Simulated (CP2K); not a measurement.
**C2H6BFO (SMILES COB(C)F) at GFN1-xTB**

Aim: the energy change on altering one bond length of C2H6BFO at GFN1-xTB, from 2 runs. 

Program for the calculation: CP2K 2026.2.

7 further runs of the same task are left out: 3 that didn't finish, 4 set aside as unsound or not needed. Runs told in other sessions of the task aren't counted.

### Step 1. The system as given

The species is C2H6BFO (11 atoms), meant as a singlet with charge 0. SMILES: `COB(C)F`. Geometry: relaxed at PBE0-D4/def2-TZVP. This is one conformer, not always the lowest.

Bond lengths: C1–O2 1.408 Å, O2–B3 1.348 Å, B3–C4 1.569 Å, B3–F5 1.335 Å, C1–H6 1.092 Å, C1–H7 1.092 Å, C1–H8 1.093 Å, C4–H9 1.094 Å, C4–H10 1.090 Å, C4–H11 1.094 Å. Some angles: C1–O2–B3 123.8°, O2–B3–C4 126.0°, O2–B3–F5 114.4°, C4–B3–F5 119.6°, O2–C1–H6 109.0°, O2–C1–H7 108.9°, O2–C1–H8 112.4°, B3–C4–H9 111.5°, B3–C4–H10 111.3°, B3–C4–H11 111.4°.

### Step 2. The energy at GFN1-xTB

The input, gas.inp:

```
&GLOBAL
    PROJECT_NAME gas
    RUN_TYPE ENERGY
    PRINT_LEVEL MEDIUM
&END GLOBAL

&FORCE_EVAL
    METHOD QUICKSTEP
    &DFT
        CHARGE 0
        MULTIPLICITY 1
        &QS
            METHOD XTB
            EPS_DEFAULT 1.0E-10
            &XTB
                GFN_TYPE 1
                CHECK_ATOMIC_CHARGES F
            &END XTB
        &END QS
        &POISSON
            PERIODIC NONE
            POISSON_SOLVER ANALYTIC
        &END POISSON
        &SCF
            SCF_GUESS ATOMIC
            EPS_SCF 1.0E-07
            MAX_SCF 40
            &OT ON
                MINIMIZER CG
                PRECONDITIONER FULL_SINGLE_INVERSE
            &END OT
            &OUTER_SCF
                EPS_SCF 1.0E-07
                MAX_SCF 10
            &END OUTER_SCF
        &END SCF
        &PRINT
            &MOMENTS
                PERIODIC F
                REFERENCE COM
                MAX_MOMENT 1
            &END MOMENTS
            &MO_CUBES
                NLUMO 3
                NHOMO -1
                WRITE_CUBE F
            &END MO_CUBES
            &HIRSHFELD OFF
            &END HIRSHFELD
        &END PRINT
    &END DFT
    &SUBSYS
        &CELL
            ABC [angstrom] 12.2 10.9 10.6
            PERIODIC NONE
        &END CELL
        &COORD
            UNIT bohr
            C     -2.5783423     1.3437842     1.0176175
            O     -0.4554240     2.3202057    -0.2556799
            B      1.5469298     0.9121708    -0.9616816
            C      1.8768760    -1.9991413    -0.5113599
            F      3.3622007     2.2019089    -2.1467289
            H     -2.7561656     2.2810884     2.8476283
            H     -4.2690803     1.7466739    -0.0944863
            H     -2.4453056    -0.6948523     1.3192178
            H      1.7907045    -2.4698720     1.5004425
            H      3.6800527    -2.6698051    -1.2474082
            H      0.3709532    -3.0798756    -1.4286330
        &END COORD
        &TOPOLOGY
            &CENTER_COORDINATES
            &END CENTER_COORDINATES
        &END TOPOLOGY
    &END SUBSYS
&END FORCE_EVAL
```

Launch:

```bash
$ OMP_NUM_THREADS=1 cp2k.psmp -i gas.inp > gas.out 2>&1
```

Standard output, cut to the lines that bear on the results:

```text
CP2K| version string:                                       CP2K version 2026.2
[...]
 GLOBAL| Method name                                                        CP2K
[...]
 GLOBAL| Run type                                                         ENERGY
[...]
                             - Atoms:                                         11
[...]
                             - Spherical basis functions:                     32
[...]
 Number of electrons:                                                         30
[...]
     1 OT CG       0.80E-01    0.0     0.12114093       -18.6552433584 -1.87E+01
[...]
    16 OT CG       0.62E-01    0.0     0.00000008       -18.8149689272 -1.04E-12
  *** SCF run converged in    16 steps ***
[...]
 TB_DIPOLE| Moment [Debye]         -2.05750785      -2.01033092       1.45822778
 TB_DIPOLE| Derivative [a.u.]       0.00000000       0.00000000       0.00000000
[...]
 ENERGY| Total FORCE_EVAL ( QS ) energy [hartree]            -18.814968927217180
[...]
```

It took 0.4 s on 1 thread of Arm Neoverse V2, shared host; peak memory 0.15 GiB.

### Step 3. The distorted shape, same level

The input, run.inp:

```
&GLOBAL
  PROJECT_NAME run
  RUN_TYPE ENERGY
  PRINT_LEVEL MEDIUM
&END

&FORCE_EVAL
  METHOD QS
  &DFT
    CHARGE 0
    MULTIPLICITY 1
    &QS
      METHOD XTB
      EPS_DEFAULT 1.0E-10
      &XTB
        GFN_TYPE 1
        CHECK_ATOMIC_CHARGES F
      &END
    &END
    &POISSON
      PERIODIC NONE
      POISSON_SOLVER ANALYTIC
    &END
    &SCF
      SCF_GUESS ATOMIC
      EPS_SCF 1.0E-07
      MAX_SCF 40
      &OT ON
        MINIMIZER CG
        PRECONDITIONER FULL_SINGLE_INVERSE
      &END
      &OUTER_SCF
        EPS_SCF 1.0E-07
        MAX_SCF 10
      &END
    &END
    &PRINT
      &MOMENTS
        PERIODIC F
        REFERENCE COM
        MAX_MOMENT 1
      &END
      &MO_CUBES
        NLUMO 3
        NHOMO -1
        WRITE_CUBE F
      &END
      &HIRSHFELD OFF
      &END
    &END
  &END
  &SUBSYS
    &CELL
      ABC [angstrom] 13.1 11.5 10.9
      PERIODIC NONE
    &END
    &COORD
      UNIT bohr
      C     -4.1802745     2.4702481     1.5824359
      O     -2.0573562     3.4466696     0.3091384
      B      1.5469298     0.9121708    -0.9616816
      C      1.8768760    -1.9991413    -0.5113599
      F      3.3622007     2.2019089    -2.1467289
      H     -4.3580977     3.4075523     3.4124466
      H     -5.8710125     2.8731377     0.4703320
      H     -4.0472378     0.4316116     1.8840362
      H      1.7907045    -2.4698720     1.5004425
      H      3.6800527    -2.6698051    -1.2474082
      H      0.3709532    -3.0798756    -1.4286330
    &END
    &TOPOLOGY
      &CENTER_COORDINATES
      &END
    &END
  &END
&END
```

Launch:

```bash
$ OMP_NUM_THREADS=1 cp2k.psmp -i run.inp > run.out 2>&1
```

Standard output, cut to the lines that bear on the results:

```text
CP2K| version string:                                       CP2K version 2026.2
[...]
 GLOBAL| Method name                                                        CP2K
[...]
 GLOBAL| Run type                                                         ENERGY
[...]
                             - Atoms:                                         11
[...]
                             - Spherical basis functions:                     32
[...]
 Number of electrons:                                                         30
[...]
     1 OT CG       0.80E-01    0.0     0.14118185       -18.2978471317 -1.83E+01
[...]
    28 OT CG       0.61E-01    0.0     0.00000007       -18.6410227624 -2.03E-13
  *** SCF run converged in    28 steps ***
[...]
 TB_DIPOLE| Moment [Debye]          1.42629506      -4.56589441       0.24104690
 TB_DIPOLE| Derivative [a.u.]       0.00000000       0.00000000       0.00000000
[...]
 ENERGY| Total FORCE_EVAL ( QS ) energy [hartree]            -18.641022762390371
[...]
```

Wall time 0.5 s (1 thread of Arm Neoverse V2, shared host).

### Step 4. Summary of results

Level: GFN1-xTB.

| quantity | value |
| --- | --- |
| first shape: total energy | -18.81497 Eh |
| first shape: dipole moment (from atomic charges alone) | 3.23 D |
| first shape: HOMO energy | -12.60 eV |
| first shape: dispersion energy | -7.26 kJ/mol |
| distorted shape: total energy | -18.64102 Eh |
| distorted shape: dipole moment (from atomic charges alone) | 4.79 D |
| distorted shape: HOMO energy | -10.90 eV |
| distorted shape: dispersion energy | -6.74 kJ/mol |
| energy change with the O2–B3 bond stretched from 1.348 to 2.427 Å | 4.733 eV |

In words: With the O2–B3 bond stretched from 1.348 to 2.427 Å the energy rises by 4.73 eV (109 kcal/mol). The first shape isn't relaxed at this level, so the change isn't measured from a minimum. A restricted reference can't describe the breaking bond well at this length. The dipole (first shape) comes from point charges on the atoms alone, without atomic dipoles, so it is partial. The dipole (distorted shape) comes from point charges on the atoms alone, without atomic dipoles, so it is partial.
